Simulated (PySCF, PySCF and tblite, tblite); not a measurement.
**C₆H₁₃N: a scan of pyramidal angle**

Aim: follow energy and NMR parameters of C₆H₁₃N (`CN1CC(C)(C)C1`) along pyramidal angle.

Computed with tblite 0.8.0 (tight binding) and PySCF 2.14.0 (DFT, with response routines of our own); each step states its level. Atoms count from 0 throughout.

## 1. The starting structure

20 atoms, charge 0, multiplicity 1; geometry from: force field or distance geometry start.

Bonds of the start (Å): C0–H7 1.10, C0–H8 1.10, C0–H9 1.09, C0–N1 1.47, C2–C3 1.57, C2–H10 1.09, C2–H11 1.09, C3–C4 1.54, C3–C5 1.52, C3–C6 1.56, C4–H12 1.09, C4–H13 1.09, C4–H14 1.10, C5–H15 1.09, C5–H16 1.09, C5–H17 1.09, C6–H18 1.09, C6–H19 1.09, N1–C2 1.47, N1–C6 1.47.

## 2. GFN2-xTB relaxation, start minimum

What the job is given:

```
{"job": {"xc": "GFN2-xTB", "basis": "xTB", "kind": "relax"}, "charge": 0, "multiplicity": 1}
C      2.514400    -0.376900     0.355500
N      1.091700    -0.663500     0.580400
C      0.354300     0.569000     0.894900
C     -0.761800     0.094000    -0.095900
C     -1.896400    -0.699600     0.581000
C     -1.299000     1.163100    -1.027300
C      0.368200    -0.792000    -0.697000
H      2.679500     0.452400    -0.346100
H      2.998200    -0.114300     1.302500
H      3.007900    -1.264600    -0.029400
H      0.037600     0.668700     1.937100
H      0.830300     1.506000     0.594100
H     -2.523200    -1.188700    -0.171200
H     -1.513800    -1.474600     1.245900
H     -2.540300    -0.023400     1.162500
H     -0.484100     1.726900    -1.485900
H     -1.898900     0.725100    -1.819600
H     -1.920300     1.874600    -0.480700
H      0.864100    -0.352200    -1.562100
H      0.086600    -1.819300    -0.941800
```

Started as:

```bash
> OMP_NUM_THREADS=1 python ens_run.py task.json out
```

The driver reads the study from task.json and runs its stages one after another.

What it wrote:

```text
step      E/eV     max force
  0    -609.05903    2.096
  1    -609.14474    0.773
  2    -609.16891    0.311
  3    -609.18315    0.241
  4    -609.19027    0.262
  5    -609.19951    0.244
  6    -609.20733    0.222
  7    -609.21238    0.167
  8    -609.21509    0.151
  9    -609.21730    0.143
 10    -609.21976    0.122
 11    -609.22267    0.148
 12    -609.22549    0.156
 13    -609.22735    0.118
 14    -609.22830    0.067
 15    -609.22885    0.053
 16    -609.22919    0.044
 17    -609.22941    0.032
 18    -609.22956    0.021
 19    -609.22964    0.020
 20    -609.22970    0.016
 21    -609.22973    0.014
 22    -609.22976    0.010
 23    -609.22977    0.007
 24    -609.22977    0.007
 25    -609.22978    0.005
 26    -609.22978    0.005
 27    -609.22979    0.007
 28    -609.22980    0.008
 29    -609.22980    0.006
 30    -609.22981    0.005
 31    -609.22981    0.005
 32    -609.22982    0.004
 33    -609.22982    0.005
 34    -609.22982    0.004
 35    -609.22983    0.004
 36    -609.22983    0.004
 37    -609.22983    0.004
 38    -609.22983    0.004
 39    -609.22984    0.004
 40    -609.22984    0.004
 41    -609.22984    0.007
 42    -609.22985    0.008
 43    -609.22986    0.010
 44    -609.22987    0.009
 45    -609.22988    0.009
 46    -609.22989    0.013
 47    -609.22990    0.011
 48    -609.22991    0.006
 49    -609.22992    0.005
 50    -609.22992    0.005
 51    -609.22992    0.005
 52    -609.22993    0.003
 53    -609.22993    0.003
 54    -609.22993    0.004
 55    -609.22993    0.005
 56    -609.22994    0.006
 57    -609.22994    0.005
 58    -609.22994    0.004
 59    -609.22995    0.003
 60    -609.22995    0.003
 61    -609.22995    0.002
```

The energy fell by 0.171 eV, and the atoms moved 0.07 Å (root mean square).

## 3. Relaxed scan, pyramidal angle

What the job is given:

```
{"job": {"xc": "GFN2-xTB", "basis": "xTB", "coordinate": [["t", [6, 0, 2, 1], 0.3333333333333333], ["t", [0, 2, 6, 1], 0.3333333333333333], ["t", [2, 6, 0, 1], 0.3333333333333333]], "kind": "drive"}, "charge": 0, "multiplicity": 1}
C      2.553132    -0.362225     0.347914
N      1.143195    -0.580980     0.517016
C      0.313051     0.560381     0.906268
C     -0.761333     0.103627    -0.099609
C     -1.889660    -0.676920     0.557307
C     -1.302865     1.175779    -1.030896
C      0.335020    -0.809277    -0.682218
H      2.780984     0.456253    -0.356354
H      2.991263    -0.119665     1.315768
H      3.010194    -1.278542    -0.024909
H      0.039307     0.553546     1.962793
H      0.751700     1.533535     0.650277
H     -2.502769    -1.164262    -0.198360
H     -1.480657    -1.436181     1.218366
H     -2.522519    -0.009861     1.139456
H     -0.492853     1.730154    -1.500533
H     -1.908616     0.723474    -1.813886
H     -1.922753     1.877702    -0.476269
H      0.782980    -0.406868    -1.600044
H      0.078051    -1.858991    -0.835125
```

What it wrote:

```text
point  coordinate     E/eV
  0     36.100     -609.22986
  1     42.900     -609.14159
```

## 4. Relaxed scan, pyramidal angle

job is that of step 3.

What it wrote:

```text
point  coordinate     E/eV
  0     26.900     -609.15839
  1     14.000     -609.00548
  2      0.200     -608.92304
  3    -13.600     -608.96269
  4    -26.500     -609.08077
  5    -35.700     -609.12207
  6    -42.300     -609.00807
```

The highest point is number 2, 5.4 kcal/mol above the first.

## 5. Shieldings, coordinate held at -42.3: PBE0/pcSseg-1

What the job is given:

```
{"job": {"kind": "nmr", "xc": "PBE0", "basis": "pcSseg-1", "every": 1, "pop": false}, "charge": 0, "multiplicity": 1}
C      2.502874    -0.422081     0.395996
N      1.395052     0.294259    -0.234104
C      0.366206     0.722322     0.747349
C     -0.748519     0.134406    -0.124334
C     -1.788660    -0.714536     0.588221
C     -1.399923     1.175482    -1.022330
C      0.386258    -0.623329    -0.821828
H      3.448178    -0.009136     0.033855
H      2.487247    -0.314715     1.481713
H      2.489393    -1.485843     0.152629
H      0.452954     0.224714     1.717839
H      0.352794     1.804193     0.899007
H     -2.412230    -1.233925    -0.137012
H     -1.315315    -1.457005     1.227756
H     -2.428334    -0.087971     1.206789
H     -0.633547     1.765866    -1.517352
H     -2.014037     0.692303    -1.779647
H     -2.030785     1.840578    -0.435702
H      0.387951    -0.609420    -1.914198
H      0.480454    -1.657223    -0.475643
```

What it wrote:

```text
coarse grid: 15640 points
cycle   1  E = -290.6916671583  dE =  7.377e-01  |g| = 4.087e-01  |ddm| = 3.761e+00
cycle   2  E = -290.6884876953  dE =  3.179e-03  |g| = 4.354e-01  |ddm| = 8.786e-01
cycle   3  E = -290.7380320224  dE = -4.954e-02  |g| = 5.315e-02  |ddm| = 4.780e-01
cycle   4  E = -290.7384688771  dE = -4.369e-04  |g| = 2.615e-02  |ddm| = 5.864e-02
cycle   5  E = -290.7386061457  dE = -1.373e-04  |g| = 5.464e-03  |ddm| = 2.410e-02
cycle   6  E = -290.7386116713  dE = -5.526e-06  |g| = 1.877e-03  |ddm| = 6.672e-03
final grid: 148080 points
cycle   7  E = -290.7815664758  dE = -5.095e-05  |g| = 1.046e-02  |ddm| = 4.248e-02
cycle   8  E = -290.7815544064  dE =  1.207e-05  |g| = 1.261e-02  |ddm| = 2.215e-02
cycle   9  E = -290.7815947014  dE = -4.029e-05  |g| = 9.214e-04  |ddm| = 1.245e-02
cycle  10  E = -290.7815948834  dE = -1.819e-07  |g| = 2.163e-04  |ddm| = 9.767e-04
cycle  11  E = -290.7815948935  dE = -1.017e-08  |g| = 5.795e-05  |ddm| = 2.026e-04
cycle  12  E = -290.7815948941  dE = -5.426e-10  |g| = 2.729e-05  |ddm| = 6.663e-05
converged SCF energy = -290.7815948941

GIAO shielding tensors (ppm)
atom      isotropic    diamagn.    paramagn.     s11        s22        s33       span
  0 C      130.406     244.953    -114.547     98.638    100.226    192.355     93.717
  1 N      243.974     323.972     -79.998    197.609    258.268    276.046     78.438
  2 C      109.127     250.268    -141.141     76.733    104.378    146.271     69.538
  3 C      158.189     251.474     -93.285    146.613    162.468    165.487     18.874
  4 C      156.808     245.388     -88.580    132.803    152.406    185.215     52.412
  5 C      157.982     245.537     -87.555    142.496    146.716    184.735     42.239
  6 C      108.914     250.215    -141.301     76.067    104.604    146.070     70.003
  7 H       28.442      28.242       0.200     23.299     25.918     36.110     12.811
  8 H       29.355      29.929      -0.574     25.941     26.971     35.151      9.210
  9 H       29.364      29.947      -0.583     25.962     27.031     35.100      9.138
 10 H       29.198      33.895      -4.697     26.354     29.769     31.471      5.117
 11 H       28.159      32.652      -4.492     25.339     26.899     32.240      6.900
 12 H       30.716      30.147       0.569     26.772     28.624     36.752      9.980
 13 H       30.634      30.909      -0.276     26.306     29.548     36.046      9.740
 14 H       30.719      30.151       0.568     26.781     28.622     36.754      9.973
 15 H       29.871      30.599      -0.729     25.446     28.682     35.484     10.038
 16 H       30.718      30.181       0.537     26.977     28.343     36.833      9.856
 17 H       30.713      30.179       0.534     26.978     28.342     36.820      9.842
 18 H       28.149      32.629      -4.481     25.348     26.881     32.218      6.870
 19 H       29.201      33.868      -4.667     26.362     29.752     31.490      5.128
```

It took 22 s on 1 thread of AMD EPYC 7B13, shared host; peak memory 0.83 GiB.

This run: HOMO -6.31 eV, LUMO 1.44 eV; dipole 1.28 D.

## 6. Shieldings, coordinate held at 0.2: PBE0/pcSseg-1

What the job is given:

```
{"job": {"kind": "nmr", "xc": "PBE0", "basis": "pcSseg-1", "every": 1, "pop": false}, "charge": 0, "multiplicity": 1}
C      2.643613    -0.402258     0.378753
N      1.254989    -0.186428     0.176006
C      0.310717     0.658209     0.845903
C     -0.777967     0.120647    -0.113388
C     -1.867596    -0.689448     0.570675
C     -1.372972     1.176818    -1.031508
C      0.330637    -0.734204    -0.772318
H      3.280385     0.284383    -0.205931
H      2.884314    -0.269341     1.436029
H      2.900647    -1.425146     0.094258
H      0.158712     0.420101     1.908691
H      0.507314     1.736648     0.756021
H     -2.485540    -1.192564    -0.170806
H     -1.431409    -1.439906     1.225482
H     -2.503330    -0.037473     1.166756
H     -0.584601     1.752572    -1.510529
H     -1.977714     0.707725    -1.805454
H     -2.003459     1.859094    -0.464515
H      0.539388    -0.482396    -1.822381
H      0.191653    -1.822459    -0.698711
```

What it wrote:

```text
coarse grid: 15640 points
cycle   1  E = -290.6933408902  dE =  8.103e-01  |g| = 4.068e-01  |ddm| = 3.784e+00
cycle   2  E = -290.6829602268  dE =  1.038e-02  |g| = 4.711e-01  |ddm| = 9.401e-01
cycle   3  E = -290.7394276529  dE = -5.647e-02  |g| = 5.439e-02  |ddm| = 5.447e-01
cycle   4  E = -290.7398805632  dE = -4.529e-04  |g| = 2.685e-02  |ddm| = 6.178e-02
cycle   5  E = -290.7400271397  dE = -1.466e-04  |g| = 2.920e-03  |ddm| = 2.253e-02
cycle   6  E = -290.7400285027  dE = -1.363e-06  |g| = 1.505e-03  |ddm| = 3.801e-03
final grid: 148080 points
cycle   7  E = -290.7823263187  dE = -4.958e-05  |g| = 9.366e-03  |ddm| = 3.697e-02
cycle   8  E = -290.7823180132  dE =  8.306e-06  |g| = 1.098e-02  |ddm| = 2.059e-02
cycle   9  E = -290.7823494026  dE = -3.139e-05  |g| = 9.280e-04  |ddm| = 1.162e-02
cycle  10  E = -290.7823495828  dE = -1.802e-07  |g| = 1.954e-04  |ddm| = 8.910e-04
cycle  11  E = -290.7823495905  dE = -7.735e-09  |g| = 4.334e-05  |ddm| = 1.591e-04
cycle  12  E = -290.7823495908  dE = -2.963e-10  |g| = 2.306e-05  |ddm| = 6.518e-05
converged SCF energy = -290.7823495908

GIAO shielding tensors (ppm)
atom      isotropic    diamagn.    paramagn.     s11        s22        s33       span
  0 C      149.909     242.024     -92.115    126.513    132.758    190.457     63.945
  1 N      279.535     332.904     -53.369    186.864    299.623    352.119    165.254
  2 C      120.171     246.700    -126.530    106.083    110.211    144.217     38.133
  3 C      156.202     252.058     -95.856    148.911    158.093    161.602     12.691
  4 C      157.450     245.374     -87.925    141.514    147.257    183.578     42.064
  5 C      157.214     245.448     -88.234    140.718    147.574    183.349     42.631
  6 C      120.225     246.716    -126.490    106.108    110.159    144.409     38.300
  7 H       28.783      28.091       0.692     23.125     26.897     36.328     13.203
  8 H       29.276      28.664       0.612     24.765     26.989     36.074     11.309
  9 H       29.278      28.670       0.608     24.766     26.994     36.074     11.307
 10 H       28.298      32.479      -4.181     25.843     26.605     32.447      6.604
 11 H       28.240      32.385      -4.145     25.443     26.915     32.363      6.920
 12 H       30.614      30.120       0.493     26.782     28.452     36.607      9.825
 13 H       30.283      30.719      -0.436     26.062     28.717     36.069     10.007
 14 H       30.619      30.129       0.490     26.783     28.465     36.609      9.826
 15 H       30.317      30.701      -0.385     25.997     28.846     36.108     10.111
 16 H       30.625      30.123       0.502     26.818     28.444     36.612      9.795
 17 H       30.631      30.126       0.505     26.804     28.466     36.622      9.818
 18 H       28.245      32.398      -4.153     25.449     26.924     32.363      6.914
 19 H       28.303      32.488      -4.185     25.852     26.607     32.450      6.599
```

It took 22 s on 1 thread of AMD EPYC 7B13, shared host; peak memory 0.84 GiB.

Key values: HOMO -5.21 eV, LUMO 1.40 eV; dipole 0.21 D.

## 7. Shieldings, coordinate held at 42.9: PBE0/pcSseg-1

What the job is given:

```
{"job": {"kind": "nmr", "xc": "PBE0", "basis": "pcSseg-1", "every": 1, "pop": false}, "charge": 0, "multiplicity": 1}
C      2.503987    -0.295319     0.289213
N      1.143711    -0.682994     0.604992
C      0.314123     0.499196     0.946645
C     -0.744488     0.084399    -0.083311
C     -1.913421    -0.661279     0.542943
C     -1.228029     1.173647    -1.027156
C      0.336417    -0.858404    -0.628039
H      2.554445     0.535054    -0.429737
H      3.011449     0.004219     1.207150
H      3.029512    -1.153899    -0.130660
H      0.000936     0.508307     1.992359
H      0.796969     1.451488     0.707071
H     -2.520629    -1.130475    -0.228614
H     -1.543875    -1.432177     1.213810
H     -2.540888     0.024412     1.108923
H     -0.389867     1.706254    -1.472417
H     -1.824737     0.740648    -1.827877
H     -1.843354     1.891515    -0.487956
H      0.829402    -0.473699    -1.526088
H      0.041130    -1.896001    -0.796046
```

What it wrote:

```text
coarse grid: 15640 points
cycle   1  E = -290.6980850754  dE =  7.424e-01  |g| = 4.074e-01  |ddm| = 3.760e+00
cycle   2  E = -290.6948156080  dE =  3.269e-03  |g| = 4.350e-01  |ddm| = 8.713e-01
cycle   3  E = -290.7442275687  dE = -4.941e-02  |g| = 5.377e-02  |ddm| = 4.744e-01
cycle   4  E = -290.7446715336  dE = -4.440e-04  |g| = 2.643e-02  |ddm| = 5.931e-02
cycle   5  E = -290.7448116629  dE = -1.401e-04  |g| = 5.405e-03  |ddm| = 2.412e-02
cycle   6  E = -290.7448170709  dE = -5.408e-06  |g| = 1.859e-03  |ddm| = 6.506e-03
final grid: 148080 points
cycle   7  E = -290.7875338003  dE = -4.889e-05  |g| = 1.025e-02  |ddm| = 4.059e-02
cycle   8  E = -290.7875226716  dE =  1.113e-05  |g| = 1.226e-02  |ddm| = 2.170e-02
cycle   9  E = -290.7875610782  dE = -3.841e-05  |g| = 8.797e-04  |ddm| = 1.221e-02
cycle  10  E = -290.7875612433  dE = -1.651e-07  |g| = 2.112e-04  |ddm| = 9.218e-04
cycle  11  E = -290.7875612534  dE = -1.007e-08  |g| = 4.186e-05  |ddm| = 1.835e-04
cycle  12  E = -290.7875612536  dE = -2.603e-10  |g| = 2.229e-05  |ddm| = 4.593e-05
converged SCF energy = -290.7875612536

GIAO shielding tensors (ppm)
atom      isotropic    diamagn.    paramagn.     s11        s22        s33       span
  0 C      132.706     246.281    -113.575     94.708    122.512    180.897     86.190
  1 N      236.238     324.356     -88.118    201.295    239.581    267.838     66.543
  2 C      114.471     250.345    -135.875     88.644    106.337    148.431     59.787
  3 C      158.973     251.468     -92.495    147.145    163.343    166.432     19.286
  4 C      157.308     245.651     -88.343    141.526    145.857    184.542     43.016
  5 C      155.994     245.463     -89.470    131.077    151.888    185.017     53.940
  6 C      114.422     250.339    -135.917     88.516    106.312    148.438     59.923
  7 H       29.961      30.724      -0.763     26.518     29.017     34.349      7.831
  8 H       29.125      29.047       0.078     24.592     26.492     36.289     11.697
  9 H       29.124      29.049       0.076     24.587     26.496     36.290     11.703
 10 H       28.352      32.629      -4.278     25.698     26.824     32.533      6.835
 11 H       29.356      33.725      -4.369     26.134     29.921     32.014      5.879
 12 H       30.720      30.211       0.509     26.967     28.362     36.831      9.864
 13 H       29.910      30.641      -0.731     25.565     28.638     35.527      9.963
 14 H       30.722      30.213       0.509     26.965     28.369     36.832      9.867
 15 H       30.640      30.929      -0.289     26.095     29.758     36.066      9.971
 16 H       30.694      30.206       0.489     26.737     28.597     36.749     10.011
 17 H       30.698      30.214       0.484     26.742     28.607     36.744     10.001
 18 H       29.353      33.719      -4.365     26.129     29.915     32.016      5.886
 19 H       28.343      32.619      -4.275     25.689     26.814     32.527      6.837
```

Wall time 22 s (1 thread of AMD EPYC 7B13, shared host); peak memory 0.86 GiB.

This run: HOMO -6.38 eV, LUMO 1.41 eV; dipole 1.19 D.

## 8. Shieldings, coordinate held at -26.5: PBE0/pcSseg-1

What the job is given:

```
{"job": {"kind": "nmr", "xc": "PBE0", "basis": "pcSseg-1", "every": 1, "pop": false}, "charge": 0, "multiplicity": 1}
C      2.609173    -0.384434     0.361652
N      1.320522     0.087200    -0.059681
C      0.328859     0.680698     0.812721
C     -0.772715     0.118086    -0.112759
C     -1.858846    -0.695073     0.572115
C     -1.374702     1.172895    -1.028128
C      0.349116    -0.699533    -0.790315
H      3.406823     0.191070    -0.119678
H      2.723019    -0.287403     1.445651
H      2.740730    -1.438819     0.100077
H      0.304200     0.264254     1.831114
H      0.401657     1.770144     0.876795
H     -2.475352    -1.197948    -0.170680
H     -1.427689    -1.447635     1.228666
H     -2.496502    -0.043872     1.166967
H     -0.586158     1.744959    -1.509302
H     -1.984757     0.703351    -1.797253
H     -2.002400     1.854833    -0.457975
H      0.436696    -0.601387    -1.876044
H      0.333977    -1.768683    -0.530154
```

What it wrote:

```text
coarse grid: 15640 points
cycle   1  E = -290.6956515072  dE =  7.790e-01  |g| = 4.118e-01  |ddm| = 3.771e+00
cycle   2  E = -290.6876859369  dE =  7.966e-03  |g| = 4.635e-01  |ddm| = 9.394e-01
cycle   3  E = -290.7428372140  dE = -5.515e-02  |g| = 5.679e-02  |ddm| = 5.321e-01
cycle   4  E = -290.7433372416  dE = -5.000e-04  |g| = 2.677e-02  |ddm| = 6.067e-02
cycle   5  E = -290.7434817757  dE = -1.445e-04  |g| = 4.052e-03  |ddm| = 2.363e-02
cycle   6  E = -290.7434847064  dE = -2.931e-06  |g| = 1.625e-03  |ddm| = 5.263e-03
final grid: 148080 points
cycle   7  E = -290.7858343194  dE = -4.994e-05  |g| = 1.001e-02  |ddm| = 3.832e-02
cycle   8  E = -290.7858237873  dE =  1.053e-05  |g| = 1.192e-02  |ddm| = 2.194e-02
cycle   9  E = -290.7858606275  dE = -3.684e-05  |g| = 9.515e-04  |ddm| = 1.245e-02
cycle  10  E = -290.7858608194  dE = -1.919e-07  |g| = 1.852e-04  |ddm| = 8.978e-04
cycle  11  E = -290.7858608265  dE = -7.074e-09  |g| = 4.279e-05  |ddm| = 1.526e-04
cycle  12  E = -290.7858608267  dE = -2.735e-10  |g| = 2.359e-05  |ddm| = 6.200e-05
converged SCF energy = -290.7858608267

GIAO shielding tensors (ppm)
atom      isotropic    diamagn.    paramagn.     s11        s22        s33       span
  0 C      143.311     243.577    -100.266    117.493    119.821    192.621     75.128
  1 N      263.663     329.220     -65.558    188.144    282.951    319.892    131.748
  2 C      117.147     248.403    -131.256     98.534    107.612    145.294     46.760
  3 C      155.939     251.782     -95.843    147.095    158.509    162.213     15.118
  4 C      157.126     245.461     -88.335    136.869    150.515    183.995     47.126
  5 C      157.385     245.296     -87.910    143.484    144.037    184.635     41.151
  6 C      117.174     248.421    -131.247     98.515    107.555    145.452     46.937
  7 H       28.574      28.128       0.445     22.759     26.487     36.475     13.717
  8 H       29.452      29.224       0.228     25.593     27.048     35.715     10.122
  9 H       29.451      29.220       0.231     25.594     27.043     35.717     10.123
 10 H       28.820      33.100      -4.280     26.368     28.269     31.821      5.453
 11 H       28.323      32.570      -4.247     25.529     26.575     32.864      7.335
 12 H       30.689      30.126       0.564     26.790     28.580     36.699      9.909
 13 H       30.521      30.843      -0.322     26.228     29.253     36.083      9.854
 14 H       30.692      30.128       0.564     26.782     28.589     36.705      9.923
 15 H       29.964      30.624      -0.660     25.593     28.594     35.704     10.111
 16 H       30.636      30.143       0.493     26.902     28.314     36.691      9.789
 17 H       30.636      30.145       0.491     26.902     28.317     36.690      9.788
 18 H       28.329      32.579      -4.251     25.537     26.582     32.868      7.331
 19 H       28.824      33.115      -4.292     26.374     28.280     31.817      5.443
```

It took 21 s on 1 thread of AMD EPYC 7B13, shared host; peak memory 0.85 GiB.

In short: HOMO -5.57 eV, LUMO 1.44 eV; dipole 0.72 D.

(Continued in part 2 of 4.)
